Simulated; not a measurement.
# BSe: one candidate of a structure search

Where does this trial cell of BSe go when cell and atoms are let free?

Program: an electronic-structure code. Level of theory: DFT PBE, scalar-relativistic, plane waves, PAW. These are calculated values, not measurements.

### Step 1. Starting point

The structure is hexagonal, space group P6_3mc (No. 186). Conventional cell: a = 3.458 Å, b = 3.458 Å, c = 5.690 Å, α = 90.00°, β = 90.00°, γ = 120.00°. B (site symmetry 3m) has 4 Se at 2.12 Å as nearest neighbours. Se (site symmetry 3m) is surrounded by 4 B at 2.12 Å.

Structure file:

```
CELL_PARAMETERS angstrom
3.45823 0.00000 0.00000
-1.72912 2.99492 0.00000
0.00000 0.00000 5.68988
ATOMIC_POSITIONS crystal
B 0.33333 0.66667 0.37313
B 0.66667 0.33333 0.87313
Se 0.33333 0.66667 0.00000
Se 0.66667 0.33333 0.50000
```

Recipe of the guess: close-packed anion layers stacked AB|A, with sites between them filled layer by layer (P6_3mc, No. 186). Its size is a rough estimate.

### Step 2. The guess as it stands, on a coarse mesh

File input.yaml:

```yaml
crystal:
  lattice:
    - [3.45823282, 0.0, 0.0]
    - [-1.72911641, 2.99491748, 0.0]
    - [0.0, 0.0, 5.68987826]
  atoms:
    - { symbol: B, position: [0.33333333, 0.66666667, 0.37313493] }
    - { symbol: B, position: [0.66666667, 0.33333333, 0.87313493] }
    - { symbol: Se, position: [0.33333333, 0.66666667, 0.0] }
    - { symbol: Se, position: [0.66666667, 0.33333333, 0.5] }
basis:
  ecutwfc: 420
kpoints:
  mp_grid: { grid: [6, 6, 4] }
hamiltonian:
  xc: pbe
scf:
  occupations: { method: gaussian, width: 0.1 }
  lower_state_search: "off"
output:
  forces: true
  stress: true
  eigenvalues: true
```

On the command line:

```
dft run input.yaml --threads 1 --pin off --max-ram 2048MiB --backend cpu --events-out ev --progress --plain --runs-dir out
```

The program printed, shortened:

```text
Warning: RAYON_NUM_THREADS=1 ignored (pool sized by the plan → 1); use --threads N
[...]
Pseudopotentials: kind: paw
Pseudopotential: B, paw, valence charge 3, recommended cutoff 420 eV (normal), B.paw
Pseudopotential: Se, paw, valence charge 16, recommended cutoff 420 eV (normal), Se.paw
Functional definition: PBE
[...]
Crystal: 4 atoms, lattice volume = 58.931 Å³
Basis set: ecut = 420 eV, 1129 PW (Γ), exchange–correlation on 48×48×80 points (8 copies of the dense FFT grid, shifted against one another)
Bands: 23, of which v1, the nominal top of the filled ones, is band 19 counted from 1 (18 counted from 0)
Symmetry: 12 space group operations
Space group: P63mc (ITA 186), of the structure as read, at distance tolerance 3.9e-5 Å
k-points: 21 of 144 (time reversal used)
[...]
SCF iter   1: F=—  HF=-11246.498388 eV  |F-HF|=—  |Δ(HF+E_count)|=         —  Δρ=6.96e-3  dr2=3.92e-2  ethr=1.77e-3  ⟨swp⟩=5.1  Hψ=2059  notcnv=0
[...]
SCF iter   7: F=-11246.487756 eV  HF=-11246.487756 eV  |F-HF|=2.34e-9  |Δ(HF+E_count)|=   1.42e-7  Δρ=2.78e-6  dr2=4.86e-9  ethr=2.63e-10  ⟨swp⟩=4.5  Hψ=1776  notcnv=0
[...]
SCF converged after 7 iterations
Free energy (F): -11246.487756 eV
[...]
E sigma→0 (E₀):  -11246.479052 eV
Entropy (-TS):   -0.017407 eV (-4.352 meV/atom)
Fermi energy:    11.928706 eV
[...]
--- Forces (eV/Å), atoms counted from 1 ---
  atom   1  B      0.00000000     0.00000000    -0.25680144
  atom   2  B     -0.00000000    -0.00000000    -0.25680144
  atom   3  Se     0.00000000     0.00000000     0.25680709
  atom   4  Se    -0.00000000    -0.00000000     0.25680709
[...]
--- Stress (GPa, compression-positive) ---
        3.843090       0.000000      -0.000000
        0.000000       3.843090       0.000000
       -0.000000       0.000000       7.283035
  P = ⅓ Tr σ = 4.9897 GPa (49.897 kbar)
--- Band table (eV; the first three rows and the last of 21) ---
  k-point 0: bands = ["-38.6227", "-38.6219", "-38.6174", "-38.6174", "-38.6161", "-38.6161", "-38.6129", "-38.6129", "-38.6124", "-38.6124", "-6.5754", "-4.5962", "1.0037", "6.8879", "6.8879", "8.2980", "8.5682", "8.5682", "10.6284", "11.6238", "12.0267", "12.0267", "12.5913"]
[...]
```

Run time: 2.7 s. Hardware: 1 thread of Arm Neoverse V1, shared host; peak memory 0.32 GiB.

Read-out: pressure 5.0 GPa, largest force 0.26 eV/Å, gap on this mesh none (metal). A cheap, loose relaxation comes first.

### Step 3. A loose first relaxation

Edit input.yaml of step 2 so:

```diff
@@ -23 +23,6 @@
   eigenvalues: true
+relax:
+  adjacent_minimum: "off"
+  f_tol: 0.04
+  max_steps: 70
+  cell: { stress_tol: 0.4 }
```

On the command line:

```
dft run input.yaml --threads 1 --pin off --max-ram 2048MiB --backend cpu --events-out ev --progress --plain --runs-dir out
```

The program printed:

```text
Warning: RAYON_NUM_THREADS=1 ignored (pool sized by the plan → 1); use --threads N
Engine: dft, aarch64-unknown-linux-gnu
[... 4 set-up lines as earlier in the session ...]
  parameter kappa = 0.804
  parameter beta = 0.06672455060314922
  exchange = pbe_x(kappa = kappa, mu = beta*pi^2/3)
  correlation = pbe_c(beta = beta)
Crystal: 4 atoms, lattice volume = 58.931 Å³
Basis set: ecut = 420 eV, 1129 PW (Γ), exchange–correlation on 48×48×80 points (8 copies of the dense FFT grid, shifted against one another)
Bands: 23, of which v1, the nominal top of the filled ones, is band 19 counted from 1 (18 counted from 0)
[... 2 set-up lines as earlier in the session ...]
k-points: 21 of 144 (time reversal used)
Non-local potential: B, projectors of the file, l = 0: 2, l = 1: 2, l = 2: 1
Non-local potential: Se, projectors of the file, l = 0: 2, l = 1: 2, l = 2: 3, l = 3: 1
PAW form: soft (Blöchl's): semilocal exchange-correlation on the pseudo side does not see the compensation charge
PAW one-centre angular grid: B, 110 points (default); XC on 64 Gauss nodes
PAW one-centre angular grid: Se, 590 points (default); XC on 64 Gauss nodes
Initial density: superposition of atomic densities (neutral atoms: chi_scale 0, normalization atom), corrected by the library's trained network
Initial wavefunctions: pseudopotential atomic-orbital guess
Functional: x = pbe(κ = 0.804, μ = 0.2195149727645171), c = pbe(β = 0.06672455060314922)
SCF iter   1: F=—  HF=-11246.498388 eV  |F-HF|=—  |Δ(HF+E_count)|=         —  Δρ=6.96e-3  dr2=3.92e-2  ethr=1.77e-3  ⟨swp⟩=5.1  Hψ=2059  notcnv=0
preconditioner: auto → Resta (q_TF=auto, 2.536 Å⁻¹)  ε∞=5.0  [insulator: Δε(μ)=0.111 eV  Ē_g=10.288 eV  σ=0.100 eV  W_gap=0.53  n_scr=22 (ndim 8)  ℏωp=20.5 eV  f_vac=0.000  D(μ)=3.14/eV (n_scr^D=34)  ε∞_Penn≈5.0]
SCF iter   2: F=—  HF=-11246.488645 eV  |F-HF|=—  |Δ(HF+E_count)|=   9.74e-3  Δρ=3.09e-3  dr2=7.27e-3  ethr=1.03e-4  ⟨swp⟩=1.0  Hψ=651  notcnv=0
SCF iter   3: F=—  HF=-11246.487593 eV  |F-HF|=—  |Δ(HF+E_count)|=   1.05e-3  Δρ=7.82e-4  dr2=4.32e-4  ethr=1.91e-5  ⟨swp⟩=2.0  Hψ=612  notcnv=0
SCF iter   4: F=—  HF=-11246.487730 eV  |F-HF|=—  |Δ(HF+E_count)|=   1.37e-4  Δρ=2.93e-4  dr2=5.39e-5  ethr=1.14e-6  ⟨swp⟩=2.9  Hψ=881  notcnv=0
SCF iter   5: F=—  HF=-11246.487752 eV  |F-HF|=—  |Δ(HF+E_count)|=   2.19e-5  Δρ=8.57e-5  dr2=4.83e-6  ethr=1.42e-7  ⟨swp⟩=2.0  Hψ=879  notcnv=0
SCF iter   6: F=—  HF=-11246.487756 eV  |F-HF|=—  |Δ(HF+E_count)|=   4.02e-6  Δρ=1.72e-5  dr2=1.17e-7  ethr=1.27e-8  ⟨swp⟩=2.0  Hψ=886  notcnv=0
SCF iter   7: F=-11246.487756 eV  HF=-11246.487756 eV  |F-HF|=2.34e-9  |Δ(HF+E_count)|=   1.41e-7  Δρ=2.78e-6  dr2=4.87e-9  ethr=2.63e-10  ⟨swp⟩=4.5  Hψ=1776  notcnv=0
SCF 1 converged in 7 iterations: F = -11246.487756 eV  dr2 = 4.87e-9
relax step   1: F+E_penalty+E_count = -11246.48775581 eV  Δ(F+E_penalty+E_count) = +0.000e0 eV  max|allowed force component| = 2.568e-1 eV/Å  Δτ_max = 0.0000 Å  P = +4.990 GPa  Ω = 58.931 Å³  (7 SCF iters, dr2 threshold 1.00e-7 eV, accepted)
Crystal: 4 atoms, lattice volume = 60.874 Å³
Basis set: ecut = 420 eV, 1159 PW (Γ), exchange–correlation on 48×48×80 points (8 copies of the dense FFT grid, shifted against one another)
Initial density: handed on by an earlier stage of this run
Initial wavefunctions: those handed on with the density
iter 1 solved again at ethr=6.76e-5 eV; its pass at ethr=3.10e-3 eV (dr2=2.57e-2 eV) is discarded
SCF iter   1: F=—  HF=-11246.602741 eV  |F-HF|=—  |Δ(HF+E_count)|=         —  Δρ=6.20e-3  dr2=2.59e-2  ethr=6.76e-5  ⟨swp⟩=1.0  Hψ=2907  notcnv=0
preconditioner: auto → Kerker (q_TF=auto, 2.522 Å⁻¹)  [metal: Δε(μ)=0.047 eV  Ē_g=10.159 eV  σ=0.100 eV  W_gap=0.25  n_scr=22 (ndim 8)  ℏωp=20.2 eV  f_vac=0.000  D(μ)=0.84/eV (n_scr^D=2)]
SCF iter   2: F=—  HF=-11246.597266 eV  |F-HF|=—  |Δ(HF+E_count)|=   5.48e-3  Δρ=3.27e-3  dr2=7.45e-3  ethr=6.76e-5  ⟨swp⟩=1.6  Hψ=511  notcnv=0
preconditioner: auto → Resta (q_TF=auto, 2.522 Å⁻¹)  ε∞=5.0  [insulator: Δε(μ)=0.199 eV  Ē_g=10.145 eV  σ=0.100 eV  W_gap=0.62  n_scr=22 (ndim 8)  ℏωp=20.2 eV  f_vac=0.000  D(μ)=0.91/eV (n_scr^D=2)  ε∞_Penn≈5.0]
SCF iter   3: F=—  HF=-11246.595315 eV  |F-HF|=—  |Δ(HF+E_count)|=   1.95e-3  Δρ=5.72e-4  dr2=2.88e-4  ethr=1.96e-5  ⟨swp⟩=2.0  Hψ=617  notcnv=0
SCF iter   4: F=—  HF=-11246.595281 eV  |F-HF|=—  |Δ(HF+E_count)|=   3.41e-5  Δρ=2.34e-4  dr2=3.94e-5  ethr=7.59e-7  ⟨swp⟩=2.0  Hψ=885  notcnv=0
SCF iter   5: F=—  HF=-11246.595278 eV  |F-HF|=—  |Δ(HF+E_count)|=   2.56e-6  Δρ=9.22e-5  dr2=4.93e-6  ethr=1.04e-7  ⟨swp⟩=2.0  Hψ=884  notcnv=0
SCF iter   6: F=-11246.595282 eV  HF=-11246.595282 eV  |F-HF|=1.64e-7  |Δ(HF+E_count)|=   3.40e-6  Δρ=1.68e-5  dr2=1.66e-7  ethr=1.05e-9  ⟨swp⟩=3.3  Hψ=2053  notcnv=0
SCF 2 converged in 6 iterations: F = -11246.595282 eV  dr2 = 1.66e-7
relax step   2: F+E_penalty+E_count = -11246.59528182 eV  Δ(F+E_penalty+E_count) = -1.075e-1 eV  max|allowed force component| = 2.571e-2 eV/Å  Δτ_max = 0.0276 Å  P = +1.933 GPa  Ω = 60.874 Å³  energy of the carried Pulay correction = -9.300e-4 eV  (6 SCF iters, dr2 threshold 4.00e-7 eV, accepted)
Crystal: 4 atoms, lattice volume = 62.168 Å³
Basis set: ecut = 420 eV, 1221 PW (Γ), exchange–correlation on 48×48×80 points (8 copies of the dense FFT grid, shifted against one another)
iter 1 solved again at ethr=6.81e-5 eV; its pass at ethr=3.10e-3 eV (dr2=2.59e-2 eV) is discarded
SCF iter   1: F=—  HF=-11246.685709 eV  |F-HF|=—  |Δ(HF+E_count)|=         —  Δρ=6.66e-3  dr2=2.62e-2  ethr=6.81e-5  ⟨swp⟩=1.7  Hψ=3228  notcnv=0
preconditioner: auto → Kerker (q_TF=auto, 2.513 Å⁻¹)  [metal: Δε(μ)=0.131 eV  Ē_g=10.011 eV  σ=0.100 eV  W_gap=0.49  n_scr=22 (ndim 8)  ℏωp=20.0 eV  f_vac=0.000  D(μ)=1.08/eV (n_scr^D=2)]
SCF iter   2: F=—  HF=-11246.680485 eV  |F-HF|=—  |Δ(HF+E_count)|=   5.22e-3  Δρ=3.72e-3  dr2=8.42e-3  ethr=6.81e-5  ⟨swp⟩=1.9  Hψ=503  notcnv=0
SCF iter   3: F=—  HF=-11246.678667 eV  |F-HF|=—  |Δ(HF+E_count)|=   1.82e-3  Δρ=5.90e-4  dr2=3.30e-4  ethr=2.22e-5  ⟨swp⟩=2.2  Hψ=703  notcnv=0
SCF iter   4: F=—  HF=-11246.678670 eV  |F-HF|=—  |Δ(HF+E_count)|=   3.15e-6  Δρ=2.84e-4  dr2=7.37e-5  ethr=8.67e-7  ⟨swp⟩=2.0  Hψ=879  notcnv=0
SCF iter   5: F=—  HF=-11246.678661 eV  |F-HF|=—  |Δ(HF+E_count)|=   9.48e-6  Δρ=1.29e-4  dr2=1.15e-5  ethr=1.94e-7  ⟨swp⟩=2.0  Hψ=882  notcnv=0
SCF iter   6: F=—  HF=-11246.678665 eV  |F-HF|=—  |Δ(HF+E_count)|=   4.61e-6  Δρ=4.33e-5  dr2=1.37e-6  ethr=3.03e-8  ⟨swp⟩=2.0  Hψ=675  notcnv=0
SCF iter   7: F=-11246.678665 eV  HF=-11246.678665 eV  |F-HF|=1.93e-8  |Δ(HF+E_count)|=   1.12e-7  Δρ=1.05e-5  dr2=7.53e-8  ethr=1.05e-9  ⟨swp⟩=6.7  Hψ=2441  notcnv=0
SCF 3 converged in 7 iterations: F = -11246.678665 eV  dr2 = 7.53e-8
relax step   3: F+E_penalty+E_count = -11246.67866515 eV  Δ(F+E_penalty+E_count) = -8.338e-2 eV  max|allowed force component| = 4.344e-1 eV/Å  Δτ_max = 0.0330 Å  P = +0.323 GPa  Ω = 62.168 Å³  energy of the carried Pulay correction = -1.533e-3 eV  (7 SCF iters, dr2 threshold 4.00e-7 eV, accepted)
[... from here on, the SCF cycles and remarks between the steps are left out ...]
relax step   4: F+E_penalty+E_count = -11246.77040454 eV  Δ(F+E_penalty+E_count) = -9.174e-2 eV  max|allowed force component| = 7.754e-1 eV/Å  Δτ_max = 0.0129 Å  P = -0.110 GPa  Ω = 62.901 Å³  energy of the carried Pulay correction = -1.869e-3 eV  (7 SCF iters, dr2 threshold 4.00e-7 eV, accepted)
relax step   5: F+E_penalty+E_count = -11246.92031056 eV  Δ(F+E_penalty+E_count) = -1.499e-1 eV  max|allowed force component| = 8.346e-1 eV/Å  Δτ_max = 0.0215 Å  P = -0.374 GPa  Ω = 63.998 Å³  energy of the carried Pulay correction = -2.364e-3 eV  (7 SCF iters, dr2 threshold 4.00e-7 eV, accepted)
relax step   6: F+E_penalty+E_count = -11247.12550881 eV  Δ(F+E_penalty+E_count) = -2.052e-1 eV  max|allowed force component| = 1.217e-1 eV/Å  Δτ_max = 0.0605 Å  P = -0.216 GPa  Ω = 65.356 Å³  energy of the carried Pulay correction = -2.965e-3 eV  (7 SCF iters, dr2 threshold 4.00e-7 eV, accepted)
relax step   7: F+E_penalty+E_count = -11247.13507798 eV  Δ(F+E_penalty+E_count) = -9.569e-3 eV  max|allowed force component| = 5.279e-2 eV/Å  Δτ_max = 0.0095 Å  P = -0.268 GPa  Ω = 65.999 Å³  energy of the carried Pulay correction = -3.245e-3 eV  (5 SCF iters, dr2 threshold 4.00e-7 eV, accepted)
relax step   8: F+E_penalty+E_count = -11247.13586756 eV  Δ(F+E_penalty+E_count) = -7.896e-4 eV  max|allowed force component| = 2.060e-3 eV/Å  Δτ_max = 0.0019 Å  P = -0.056 GPa  Ω = 65.821 Å³  energy of the carried Pulay correction = -3.168e-3 eV  (4 SCF iters, dr2 threshold 4.00e-7 eV, accepted)
relax step   9: F+E_penalty+E_count = -11247.17945007 eV  Δ(F+E_penalty+E_count) = -4.358e-2 eV  max|allowed force component| = 5.178e-3 eV/Å  Δτ_max = 0.0000 Å  P = +0.600 GPa  Ω = 65.821 Å³  stress off target by 1.76e0 GPa  SCF on the basis re-selected at this cell (its energy is not comparable with the rows above)  (6 SCF iters)
relax step  10: F+E_penalty+E_count = -11247.18481838 eV  Δ(F+E_penalty+E_count) = -5.368e-3 eV  max|allowed force component| = 1.918e-2 eV/Å  Δτ_max = 0.0056 Å  P = -0.042 GPa  Ω = 66.825 Å³  energy of the carried Pulay correction = -4.490e-4 eV  (5 SCF iters, dr2 threshold 4.00e-7 eV, accepted)
Basis set: ecut = 420 eV, 1321 PW (Γ), exchange–correlation on 48×48×100 points (8 copies of the dense FFT grid, shifted against one another)
iter 1 solved again at ethr=9.33e-8 eV; its pass at ethr=3.10e-3 eV (dr2=3.55e-5 eV) is discarded
SCF iter   1: F=—  HF=-11247.183653 eV  |F-HF|=—  |Δ(HF+E_count)|=         —  Δρ=4.01e-4  dr2=2.33e-6  ethr=9.33e-8  ⟨swp⟩=3.0  Hψ=3353  notcnv=0
preconditioner: auto → LDOS  [insulator: Δε(μ)=0.195 eV  Ē_g=10.141 eV  σ=0.100 eV  W_gap=0.83  n_scr=22 (ndim 8)  ℏωp=19.3 eV  f_vac=0.015  D(μ)=0.64/eV (n_scr^D=2)  ε∞_Penn≈4.6  β→1.0]
SCF iter   2: F=—  HF=-11247.185320 eV  |F-HF|=—  |Δ(HF+E_count)|=   1.67e-3  Δρ=1.07e-5  dr2=1.35e-7  ethr=6.12e-9  ⟨swp⟩=2.0  Hψ=661  notcnv=0
SCF iter   3: F=—  HF=-11247.185320 eV  |F-HF|=—  |Δ(HF+E_count)|=   1.93e-8  Δρ=4.07e-6  dr2=1.28e-8  ethr=3.55e-10  ⟨swp⟩=2.3  Hψ=843  notcnv=0
SCF iter   4: F=—  HF=-11247.185320 eV  |F-HF|=—  |Δ(HF+E_count)|=   4.48e-9  Δρ=2.16e-6  dr2=4.83e-9  ethr=6.74e-12  ⟨swp⟩=5.2  Hψ=2016  notcnv=0
SCF iter   5: F=-11247.185320 eV  HF=-11247.185320 eV  |F-HF|=2.44e-10  |Δ(HF+E_count)|=   1.92e-9  Δρ=5.18e-7  dr2=3.42e-10  ethr=6.74e-12  ⟨swp⟩=4.0  Hψ=1748  notcnv=0
SCF 11 converged in 5 iterations: F = -11247.185320 eV  dr2 = 3.42e-10
relax step  11: F+E_penalty+E_count = -11247.18532003 eV  Δ(F+E_penalty+E_count) = -5.016e-4 eV  max|allowed force component| = 1.898e-2 eV/Å  Δτ_max = 0.0000 Å  P = -0.043 GPa  Ω = 66.825 Å³  stress off target by 3.70e-1 GPa  SCF on the basis re-selected at this cell (its energy is not comparable with the rows above)  (5 SCF iters)
basis re-selected at this cell: Δ(F+E_penalty+E_count) = -5.016e-4 eV, ΔP = -0.001 GPa vs the last step (what re-selecting the basis moved, of the pressure what is left beyond the Pulay correction that the steps carried, after the strain that the cell walked since its last selection, with what the two solves' SCF thresholds leave and, on support functions, any second-order correction that the steps lacked; it is no measure of the basis error at this ecutwfc). The dense FFT grid was sized anew with the basis: this SCF ran on 24×24×50 points, the steps before it on 24×24×48, so part of this shift can come from that change (see relax.cell in the input reference). This SCF's stress stands 3.70e-1 GPa from its target on what of the cell is left free (relax.cell.stress_tol is 4.00e-1 GPa) and its largest allowed force component is 1.90e-2 eV/Å (relax.f_tol is 4.00e-2 eV/Å): within both
SCF converged after 5 iterations
Free energy (F): -11247.185320 eV
Harris-Foulkes:  -11247.185320 eV  (|F-HF|=2.44e-10)
Internal energy: -11247.182126 eV  (E = F + TS)
E sigma→0 (E₀):  -11247.183723 eV
Entropy (-TS):   -0.003194 eV (-0.799 meV/atom)
Fermi energy:    9.300480 eV
--- Per-component energies (eV) ---
  E_band       = -777.628333
  E_kinetic    = 324.031566
  E_local      = -5104.183782  (includes V_loc(G=0)·N_el)
  E_nonlocal   = -1163.065714
  E_hartree    = 2502.358698
  E_xc         = -269.321200
  E_vxc        = -268.384022  (∫ρ·V_xc dr)
  E_paw        = -3981.519978  (= ΣΔE_a)
  E_vpaw       = 429.257469  (= ΣTr[D̂ρ^β])
  E_aug_tail   = -0.001254  (compensation charges beyond the density's cutoff)
  E_ewald      = -3555.480462
  E_smearing   = -0.003194  (= −TS)
  E_closure    = 0.000000  (closes the sum)
  Σ components = -11247.185320   (vs F -11247.185320, Δ=0.00e0)
--- Forces (eV/Å), atoms counted from 1 ---
  atom   1  B     -0.00000000    -0.00000000    -0.01898332
  atom   2  B      0.00000000     0.00000000    -0.01898332
  atom   3  Se     0.00000000    -0.00000000     0.01897064
  atom   4  Se     0.00000000     0.00000000     0.01897064
  max |Σ_I F_I| component: 2.54e-5 eV/Å
--- Stress (GPa, compression-positive) ---
       -0.248924      -0.000000       0.000000
       -0.000000      -0.248924       0.000000
        0.000000       0.000000       0.369910
  P = ⅓ Tr σ = -0.0426 GPa (-0.426 kbar)
--- Band table (eV; the first three rows and the last of 21) ---
  k-point 0: bands = ["-40.3744", "-40.3744", "-40.3744", "-40.3744", "-40.3468", "-40.3468", "-40.3467", "-40.3467", "-40.3416", "-40.3414", "-8.0834", "-7.6290", "0.9104", "4.6964", "6.4306", "6.4306", "6.7670", "6.7670", "7.5837", "10.9943", "11.4100", "11.7493", "11.7493"]
  k-point 1: bands = ["-40.3744", "-40.3744", "-40.3744", "-40.3744", "-40.3468", "-40.3468", "-40.3467", "-40.3467", "-40.3416", "-40.3414", "-8.0233", "-7.7029", "1.2680", "3.6799", "6.4761", "6.4761", "6.7136", "6.7136", "8.8674", "11.0245", "11.3685", "11.8467", "11.8467"]
  k-point 2: bands = ["-40.3744", "-40.3744", "-40.3744", "-40.3744", "-40.3467", "-40.3467", "-40.3467", "-40.3467", "-40.3415", "-40.3415", "-7.8698", "-7.8698", "2.2644", "2.2644", "6.5909", "6.5909", "6.5909", "6.5909", "10.8190", "10.8190", "11.4910", "11.4910", "12.0832"]
  k-point 20: bands = ["-40.3720", "-40.3720", "-40.3710", "-40.3710", "-40.3480", "-40.3480", "-40.3478", "-40.3478", "-40.3383", "-40.3383", "-5.3036", "-5.3036", "-0.2723", "-0.2723", "1.7369", "1.7369", "5.0133", "5.0133", "8.8420", "8.8420", "11.8152", "11.8152", "15.5446"]
--- Relaxed structure (9 steps of the walk, 9 accepted, 2 SCFs on fresh bases) ---
  F+E_penalty+E_count = -11247.18532003 eV   max|allowed force component| = 1.898e-2 eV/Å   (the final SCF, on the basis selected at the relaxed cell)
  cell:  # Å, volume = 66.8247 Å³
    - [3.267889025535497, 0.0, 1.4262624454698822e-35]
    - [-1.6339445127677485, 2.8300749128621145, 1.7572277977463302e-35]
    - [2.346649313749652e-35, 4.693298627499304e-35, 7.225566661544311]
  atoms:
    - { symbol: B, position: [0.3333333333333333, 0.6666666666666666, 0.3776092272527698] }
    - { symbol: B, position: [0.6666666666666666, 0.3333333333333333, 0.87760922725277] }
    - { symbol: Se, position: [0.3333333333333333, 0.6666666666666666, -0.004474297252769807] }
    - { symbol: Se, position: [0.6666666666666666, 0.3333333333333333, 0.49552570274723023] }
```

It took 38 s on 1 thread of Arm Neoverse V1, shared host; peak memory 0.35 GiB.

Relaxation path:

```
step  energy from step 1 (eV/cell)  largest force component (eV/Å)  pressure (GPa)  volume (Å³)
   1                        0.0000                          0.2568            4.99        58.93
   2                       -0.1075                          0.0257            1.93        60.87
   3                       -0.1909                          0.4344            0.32        62.17
   4                       -0.2826                          0.7754           -0.11        62.90
   5                       -0.4326                          0.8347           -0.37        64.00
   6                       -0.6378                          0.1217           -0.22        65.36
   7                       -0.6473                          0.0528           -0.27        66.00
   8                       -0.6481                          0.0021           -0.06        65.82
   9                       -0.6917                          0.0052            0.60        65.82
  10                       -0.6971                          0.0192           -0.04        66.82
  11                       -0.6976                          0.0190           -0.04        66.82
```

Step 1 is the start. Steps 9, 11 each repeat the geometry before them on a plane-wave basis chosen anew, so the energy can jump there without any move.

|  | before | after | change |
| --- | --- | --- | --- |
| a (Å) | 3.458 | 3.268 | -5.5 % |
| b (Å) | 3.458 | 3.268 | -5.5 % |
| c (Å) | 5.690 | 7.226 | +27.0 % |
| volume (Å³/atom) | 14.73 | 16.71 | +13.4 % |
| shortest distance (Å) | 2.123 | 2.070 | -2.5 % |
| space group (0.01 Å) | P6_3mc | P6_3mc | same |


The run keeps the 12 symmetry operations of the start, so it could not have lowered the symmetry.

(Continued in part 2 of 2.)
